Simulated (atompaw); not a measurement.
# Hg: variants of one PAW (atompaw) potential

One potential is built and tested. Then one design choice at a time is changed, to learn what it costs or gains.

Program: atompaw 4.2.0.5. Reference atom: LDA (PW92), scalar-relativistic, spherical and spin-unpolarised. All values are calculated.

1 further run of the same task is left out (it didn't finish).

## Step 1: The design

The settings as typed:

| Quantity | Value |
| --- | --- |
| element | mercury (Hg, Z = 80) |
| type | PAW |
| frozen core | [Xe] 4f14 |
| valence charge | 12 |
| reference configuration | 5d10 6s1.5 6p0.5 |
| partial waves | 6s (bound): rc 2.65 bohr; 6s channel at 3.1 Ry: rc 3.00 bohr; 6p (bound): rc 3.00 bohr; 6p channel at 3.45 Ry: rc 3.00 bohr; 5d (bound): rc 3.00 bohr; 5d channel at 1.9 Ry: rc 2.25 bohr |
| local potential | bessel scheme, radius 2.30 bohr |
| core correction | smooth core density matched at 2.40 bohr |
| augmentation charge | besselshape compensation charge, radius 2.35 bohr; PAW radius 3.00 bohr; waves and projectors: custom polynom2 7 10 vanderbiltortho |

The nodes and maxima of the atom's own shells, from an earlier all-electron run, set the scale for the radii.

All-electron outer shells of the reference configuration (LDA (PW92), scalar-relativistic, ld1.x):

| shell | level (eV) | outermost node (bohr) | outermost maximum (bohr) |
| --- | --- | --- | --- |
| 4f | -97.48 | – | 0.37 |
| 5p | -67.93 | 0.51 | 0.92 |
| 5d | -11.19 | 0.55 | 1.17 |
| 6s | -7.96 | 1.08 | 2.18 |
| 6p | -1.80 | 1.27 | 3.18 |

## Step 2: Generation of the first potential

Contents of Hg.input:

```
Hg 80
LDA-PW scalarrelativistic loggrid 2001 logderivrange -3 5 201
6 6 5 4 0 0
6 0 1.5
6 1 0.5
0 0 0
c
c
c
c
c
v
c
c
c
c
v
c
c
v
c
2
3.00 2.35 2.30 2.40
y
3.1
n
y
3.45
n
y
1.9
n
custom polynom2 7 10 vanderbiltortho besselshape
bessel
2.65
3.00
3.00
3.00
3.00
2.25
PWSCFOUT
UPFDX 0.0125d0 UPFXMIN -7.d0 UPFZMESH 80.d0
END
```

The run is started by

```
atompaw < Hg.input > Hg.log
```

The output, the file Hg (summary file):

```text
 Completed calculations for Hg (AE)

 Exchange-correlation type: LDA, Perdew-Wang correlation

 Radial integration grid is logarithmic 
 r0 =   8.5902065E-05 h =   6.8721652E-03   n =      2001 rmax =   8.0000000E+01

 Scalar relativistic calculation

 AEatom converged in  35 iterations
   nz     =  80.00
   delta  =       3.260410503366E-15

 All Electron Orbital energies:         
  n  l      occupancy      energy
  1  0      2.0000000E+00 -6.1094292E+03
  2  0      2.0000000E+00 -1.0829481E+03
  3  0      2.0000000E+00 -2.5702640E+02
  4  0      2.0000000E+00 -5.6528140E+01
  5  0      2.0000000E+00 -8.7995449E+00
  6  0      1.5000000E+00 -5.8537009E-01
  2  1      6.0000000E+00 -9.3409669E+02
  3  1      6.0000000E+00 -2.1403355E+02
  4  1      6.0000000E+00 -4.2430884E+01
  5  1      6.0000000E+00 -4.9928485E+00
  6  1      5.0000000E-01 -1.3252077E-01
  3  2      1.0000000E+01 -1.6876175E+02
  4  2      1.0000000E+01 -2.5712740E+01
  5  2      1.0000000E+01 -8.2246288E-01
  4  3      1.4000000E+01 -7.1648359E+00

 Total energy
   Total                    :   -39223.73002179204923

 ---
 Completed calculations for Hg (SC)

 Exchange-correlation type: LDA, Perdew-Wang correlation

 Radial integration grid is logarithmic 
 r0 =   8.5902065E-05 h =   6.8721652E-03   n =      2001 rmax =   8.0000000E+01

 Scalar relativistic calculation

 SCatom converged in   3 iterations
   nz     =  80.00
   delta  =       7.772450875489E-17

 Valence Electron Orbital energies:         
  n  l      occupancy      energy
   6  0      1.5000000E+00 -5.8537009E-01
   6  1      5.0000000E-01 -1.3252077E-01
   5  2      1.0000000E+01 -8.2246288E-01

 Total energy
   Total                    :   -39223.73002180674666
   Valence                  :     -783.30423535223292

 PAW parameters: 
       lmax =            2
         rc =    3.0161356563623154     
        irc =         1524
   rc_shape =    2.3550700837646446     
    rc_vloc =    2.3070121163887518     
    rc_core =    2.4041291218405418     
   Vloc: truncated form - Vps(r)=A.sin(qr)/r for r<rc
   Projector type: improved polynomial pseudization + Vanderbilt ortho.
   Bessel compensation charge shape zeroed at   2.3551E+00

 Number of basis functions     6
 No.   n  nodes  l      Energy         Cp coeff         Occ
  1    6    5    0   -0.5853701E+00  0.1942476E+01  0.1500000E+01
  2  999    6    0    0.3100000E+01  0.7079190E+00  0.0000000E+00
  3    6    4    1   -0.1325208E+00  0.3847623E+01  0.5000000E+00
  4  999    5    1    0.3450000E+01  0.6455548E+00  0.0000000E+00
  5    5    2    2   -0.8224629E+00  0.1909488E+01  0.1000000E+02
  6  999    3    2    0.1900000E+01 -0.1714835E+01  0.0000000E+00

 Eigenvalues of overlap operator (in the basis of projectors):
    1        7.04260258E-01
    2        1.28355244E+00
    3        3.94994809E+00
    4        3.53767108E+01
    5        1.08971864E+02
    6        7.90140255E+03

 Orbital leakage outside PAW augmentation regions
   orb  is_core?  %out_of_sphere
   1 0    T           0.00
   2 0    T           0.00
   3 0    T           0.00
   4 0    T           0.00
   5 0    T           0.00
   6 0    F          29.92
   2 1    T           0.00
   3 1    T          -0.00
   4 1    T           0.00
   5 1    T           0.02
   6 1    F          72.63
   3 2    T           0.00
   4 2    T           0.00
   5 2    F           2.87
   4 3    T           0.00

 Summary of PAW energies
   Total valence energy     :   -783.30468774509416
   Smooth energy            :      5.90013936008588
   One center               :   -789.20482710518002
   Smooth kinetic           :      3.23597889739955
   Vloc energy              :      0.02310254187392
   Smooth exch-corr         :     -1.78617297756799
   One-center xc            :   -717.33063132073767
```

Wall time 9.9 s (1 thread, shared host).

All-electron and pseudo partial waves u(r) = r·R(r), from the program's wave files:

```csv
r (bohr),6s AE,6s PS
0.115,-0.1329,0.0363
0.231,0.0925,0.0731
0.346,0.1978,0.1102
0.462,-0.0143,0.1484
0.577,-0.2323,0.1873
0.692,-0.3277,0.2273
0.808,-0.3009,0.2688
0.923,-0.1948,0.3111
1.038,-0.0510,0.3543
1.154,0.1020,0.3987
1.269,0.2441,0.4428
1.385,0.3687,0.4869
1.500,0.4703,0.5293
1.615,0.5503,0.5694
1.731,0.6106,0.6061
1.846,0.6526,0.6375
1.962,0.6796,0.6628
2.077,0.6938,0.6802
2.192,0.6976,0.6891
2.308,0.6930,0.6890
2.423,0.6818,0.6806
2.538,0.6654,0.6653
2.654,0.6450,0.6450
2.769,0.6219,0.6219
2.885,0.5966,0.5966
3.000,0.5701,0.5701
```

## Step 3: Does it scatter like the atom?

Taken from the files of the generation run. The phase is arctan(r·u′/u) with u = r·R, unwrapped, with energies in Ry. A pole is an energy at which the radial function vanishes at the test radius. The pseudo phase is shifted by a multiple of π to meet the all-electron one at the reference energy. Levels narrower than the energy grid can be missing from the poles. The last column is the largest difference on the grid between −1 and +1 Ry.

| channel | radius (bohr) | reference (Ry) | poles AE | poles PS | window around the reference with phases within 0.05 rad (Ry) | largest difference near zero (rad) |
| --- | --- | --- | --- | --- | --- | --- |
| s | 3.02 | -0.59 | 0.28 | 0.24, 4.48 | below 3.9 | 0.012 |
| p | 3.02 | -0.13 | 1.57 | 1.56 | below 4.3 | 0.001 |
| d | 3.02 | -0.82 | -0.71, 3.78 | -0.70, 4.21 | below 4.6 | 0.038 |

Phases (rad) along the scan:

```
E (Ry)    d AE    d PS    p AE    p PS
 -3.00   1.378   1.387   1.363   1.362
 -2.52   1.359   1.369   1.339   1.339
 -2.04   1.331   1.343   1.306   1.306
 -1.56   1.280   1.294   1.255   1.254
 -1.08   1.062   1.087   1.163   1.162
 -0.60  -1.679  -1.670   0.942   0.942
 -0.12  -1.841  -1.825   0.106   0.106
  0.36  -1.971  -1.947  -1.081  -1.081
  0.84  -2.227  -2.189  -1.404  -1.405
  1.32  -3.027  -2.982  -1.529  -1.530
  1.80  -4.089  -4.089  -1.604  -1.605
  2.28  -4.439  -4.435  -1.663  -1.664
  2.76  -4.578  -4.567  -1.726  -1.726
  3.24  -4.654  -4.636  -1.811  -1.811
  3.72  -4.707  -4.680  -1.967  -1.967
  4.20  -4.750  -4.712  -2.416  -2.437
  4.68  -4.792  -4.737  -3.702  -3.799
```

## Step 4: Cutoff and ghost test in a Bessel basis

A separate test, outside the generator: the pseudo-atom's Hamiltonian at the reference potential is diagonalised in spherical Bessel functions j_l(qr) that vanish at 20 bohr, with q² up to the cutoff.

All-electron valence levels (Ry): 6s -0.5854, 6p -0.1325, 5d -0.8225. The lowest levels of each channel (Ry) by cutoff; the last column sums, over occupied levels, occupation times the distance from the level at 400 Ry. A positive value at high cutoff is not a bound level.

| cutoff (Ry) | s #1 | p #1 | d #1 | f #1 | Σ f·Δε (mRy) |
| --- | --- | --- | --- | --- | --- |
| 8 | -0.5839 | -0.1320 | -0.8076 | 0.0980 | 150.6 |
| 12 | -0.5844 | -0.1322 | -0.8196 | 0.0980 | 30.2 |
| 18 | -0.5852 | -0.1325 | -0.8208 | 0.0980 | 16.4 |
| 21 | -0.5852 | -0.1325 | -0.8217 | 0.0980 | 8.2 |
| 25 | -0.5852 | -0.1325 | -0.8220 | 0.0980 | 5.2 |
| 30 | -0.5853 | -0.1325 | -0.8220 | 0.0980 | 4.4 |
| 40 | -0.5854 | -0.1325 | -0.8223 | 0.0980 | 1.4 |
| 50 | -0.5854 | -0.1325 | -0.8224 | 0.0980 | 0.5 |
| 60 | -0.5854 | -0.1325 | -0.8224 | 0.0980 | 0.4 |
| 400 | -0.5854 | -0.1325 | -0.8225 | 0.0980 | 0.0 |

The sum stays within 10 mRy from 21 Ry and within 1 mRy from 50 Ry. The sum leaves out empty levels, which can need more. Ghost test: no level below the all-electron spectrum of its channel (s, p, d, f tested).

## Step 5: Now with waves 6s channel at 0.08 Ry: rc 3.00 bohr

Edit Hg.input of step 2 so:

```diff
@@ -24,3 +24,3 @@
 y
-3.1
+0.08
 n
```

The run is started by

```
atompaw < Hg.input > Hg.log
```

What the program wrote to the file Hg (summary file):

```text
 Completed calculations for Hg (AE)

 Exchange-correlation type: LDA, Perdew-Wang correlation

 Radial integration grid is logarithmic 
 r0 =   8.5902065E-05 h =   6.8721652E-03   n =      2001 rmax =   8.0000000E+01

 Scalar relativistic calculation

 AEatom converged in  35 iterations
   nz     =  80.00
   delta  =       3.260410503366E-15

[... all-electron levels as in step 2 ...]

 Total energy
   Total                    :   -39223.73002179204923

 ---
 Completed calculations for Hg (SC)

 Exchange-correlation type: LDA, Perdew-Wang correlation

 Radial integration grid is logarithmic 
 r0 =   8.5902065E-05 h =   6.8721652E-03   n =      2001 rmax =   8.0000000E+01

 Scalar relativistic calculation

 SCatom converged in   3 iterations
   nz     =  80.00
   delta  =       7.772450875489E-17

 Valence Electron Orbital energies:         
  n  l      occupancy      energy
   6  0      1.5000000E+00 -5.8537009E-01
   6  1      5.0000000E-01 -1.3252077E-01
   5  2      1.0000000E+01 -8.2246288E-01

 Total energy
   Total                    :   -39223.73002180674666
   Valence                  :     -783.30423535223292

 PAW parameters: 
       lmax =            2
         rc =    3.0161356563623154     
        irc =         1524
   rc_shape =    2.3550700837646446     
    rc_vloc =    2.3070121163887518     
    rc_core =    2.4041291218405418     
   Vloc: truncated form - Vps(r)=A.sin(qr)/r for r<rc
   Projector type: improved polynomial pseudization + Vanderbilt ortho.
   Bessel compensation charge shape zeroed at   2.3551E+00

 Number of basis functions     6
 No.   n  nodes  l      Energy         Cp coeff         Occ
  1    6    5    0   -0.5853701E+00  0.3506451E+02  0.1500000E+01
  2  999    6    0    0.8000000E-01  0.4571905E+00  0.0000000E+00
  3    6    4    1   -0.1325208E+00  0.3847623E+01  0.5000000E+00
  4  999    5    1    0.3450000E+01  0.6455548E+00  0.0000000E+00
  5    5    2    2   -0.8224629E+00  0.1909488E+01  0.1000000E+02
  6  999    3    2    0.1900000E+01 -0.1714835E+01  0.0000000E+00

 Eigenvalues of overlap operator (in the basis of projectors):
    1        4.85625353E-02
    2        1.28355244E+00
    3        3.94994809E+00
    4        3.53767108E+01
    5        4.48992691E+01
    6        7.90140255E+03

 Orbital leakage outside PAW augmentation regions
   orb  is_core?  %out_of_sphere
   1 0    T           0.00
   2 0    T           0.00
   3 0    T           0.00
   4 0    T           0.00
   5 0    T           0.00
   6 0    F          29.92
   2 1    T           0.00
   3 1    T          -0.00
   4 1    T           0.00
   5 1    T           0.02
   6 1    F          72.63
   3 2    T           0.00
   4 2    T           0.00
   5 2    F           2.87
   4 3    T           0.00

 Summary of PAW energies
   Total valence energy     :   -783.30468774509416
   Smooth energy            :      5.90013936008588
   One center               :   -789.20482710518002
   Smooth kinetic           :      3.23597889739955
   Vloc energy              :      0.02310254187391
   Smooth exch-corr         :     -1.78617297756799
   One-center xc            :   -717.33063132073767
```

Wall time 10 s (1 thread, shared host).

With this change the loose cutoff stays at 21 Ry and there is no bound ghost.

## Step 6: Variant: waves 6s channel at 6.71 Ry: rc 3.00 bohr

Edit Hg.input of step 5 so:

```diff
@@ -24,3 +24,3 @@
 y
-0.08
+6.71
 n
```

The run is started by

```
atompaw < Hg.input > Hg.log
```

What the program wrote to the file Hg (summary file):

```text
 Completed calculations for Hg (AE)

 Exchange-correlation type: LDA, Perdew-Wang correlation

 Radial integration grid is logarithmic 
 r0 =   8.5902065E-05 h =   6.8721652E-03   n =      2001 rmax =   8.0000000E+01

 Scalar relativistic calculation

 AEatom converged in  35 iterations
   nz     =  80.00
   delta  =       3.260410503366E-15

[... all-electron levels as in step 2 ...]

 Total energy
   Total                    :   -39223.73002179204923

 ---
 Completed calculations for Hg (SC)

 Exchange-correlation type: LDA, Perdew-Wang correlation

 Radial integration grid is logarithmic 
 r0 =   8.5902065E-05 h =   6.8721652E-03   n =      2001 rmax =   8.0000000E+01

 Scalar relativistic calculation

 SCatom converged in   3 iterations
   nz     =  80.00
   delta  =       7.772450875489E-17

 Valence Electron Orbital energies:         
  n  l      occupancy      energy
   6  0      1.5000000E+00 -5.8537009E-01
   6  1      5.0000000E-01 -1.3252077E-01
   5  2      1.0000000E+01 -8.2246288E-01

 Total energy
   Total                    :   -39223.73002180674666
   Valence                  :     -783.30423535223292

 PAW parameters: 
       lmax =            2
         rc =    3.0161356563623154     
        irc =         1524
   rc_shape =    2.3550700837646446     
    rc_vloc =    2.3070121163887518     
    rc_core =    2.4041291218405418     
   Vloc: truncated form - Vps(r)=A.sin(qr)/r for r<rc
   Projector type: improved polynomial pseudization + Vanderbilt ortho.
   Bessel compensation charge shape zeroed at   2.3551E+00

 Number of basis functions     6
 No.   n  nodes  l      Energy         Cp coeff         Occ
  1    6    5    0   -0.5853701E+00 -0.1516274E+02  0.1500000E+01
  2  999    6    0    0.6710000E+01 -0.6599891E-02  0.0000000E+00
  3    6    4    1   -0.1325208E+00  0.3847623E+01  0.5000000E+00
  4  999    5    1    0.3450000E+01  0.6455548E+00  0.0000000E+00
  5    5    2    2   -0.8224629E+00  0.1909488E+01  0.1000000E+02
  6  999    3    2    0.1900000E+01 -0.1714835E+01  0.0000000E+00

 Eigenvalues of overlap operator (in the basis of projectors):
    1        2.11488742E-03
    2        1.28355244E+00
    3        3.94994809E+00
    4        3.53767108E+01
    5        3.05469600E+03
    6        7.90140255E+03

 Orbital leakage outside PAW augmentation regions
   orb  is_core?  %out_of_sphere
   1 0    T           0.00
   2 0    T           0.00
   3 0    T           0.00
   4 0    T           0.00
   5 0    T           0.00
   6 0    F          29.92
   2 1    T           0.00
   3 1    T          -0.00
   4 1    T           0.00
   5 1    T           0.02
   6 1    F          72.63
   3 2    T           0.00
   4 2    T           0.00
   5 2    F           2.87
   4 3    T           0.00

 Summary of PAW energies
   Total valence energy     :   -783.30468774509427
   Smooth energy            :      5.90013936008585
   One center               :   -789.20482710518013
   Smooth kinetic           :      3.23597889739955
   Vloc energy              :      0.02310254187389
   Smooth exch-corr         :     -1.78617297756799
   One-center xc            :   -717.33063132073767
```

Wall time 10 s (1 thread, shared host).

With this change the loose cutoff stays at 21 Ry, there is no bound ghost and the phase difference near zero goes from 0.04 to 0.08 rad.

## Step 7: Results

Cutoffs, loose and tight: the cutoffs (Ry, on a coarse ladder) from which the occupation-weighted sum of valence levels, in a spherical-Bessel basis at the reference potential, stays within 10 and 1 mRy of its value at 400 Ry; empty and scattering waves don't count. The number of plane waves in a given cell goes as the cutoff to the power 3/2; it is given for the loose cutoff, relative to the first potential. The phase difference is the largest within 1 Ry of zero, over the channels with partial waves. A dash means not determined. The table holds 5 more runs of the series, not printed above.

| change | outcome | cutoff, loose | cutoff, tight | plane waves, relative | bound ghosts | phase difference near zero (rad) | lowest overlap eigenvalue (Bessel basis) |
| --- | --- | --- | --- | --- | --- | --- | --- |
| first potential | generated | 21 Ry | 50 Ry | 1.00 | none | 0.038 | 0.610 |
| waves 6s channel at 0.08 Ry: rc 3.00 bohr | generated | 21 Ry | 50 Ry | 1.00 | none | 0.038 | 0.636 |
| waves 6s channel at 6.71 Ry: rc 3.00 bohr | generated | 21 Ry | 50 Ry | 1.00 | none | 0.077 | 0.278 |
| waves 6s channel at -0.44 Ry: rc 3.00 bohr | failed: atompaw: The overlap operator has at least one negative eigenvalue! | – | – | – | – | – | – |
| waves 6s channel at -0.26 Ry: rc 3.00 bohr | failed: atompaw: The overlap operator has at least one negative eigenvalue! | – | – | – | – | – | – |
| waves 6s channel at 0.47 Ry: rc 3.00 bohr | generated | 21 Ry | 50 Ry | 1.00 | none | 0.038 | 0.761 |
| waves 6s channel at 1.87 Ry: rc 3.00 bohr | generated | 21 Ry | 50 Ry | 1.00 | none | 0.038 | 0.724 |
| waves 6s channel at 3.43 Ry: rc 3.00 bohr | generated | 21 Ry | 50 Ry | 1.00 | none | 0.038 | 0.576 |

In words: 2 of the changes stop the generator.

The first potential by itself. By its cutoff, 21 Ry for the looser tolerance, it is soft on the atom at that tolerance. The slowest occupied level is 5d: taken alone it needs 21 Ry to come within 1 mRy, against 15 Ry for 6s. It is free of bound ghosts as far as tested. Of the channels read, d scatters worst near zero energy, by up to 0.04 rad.
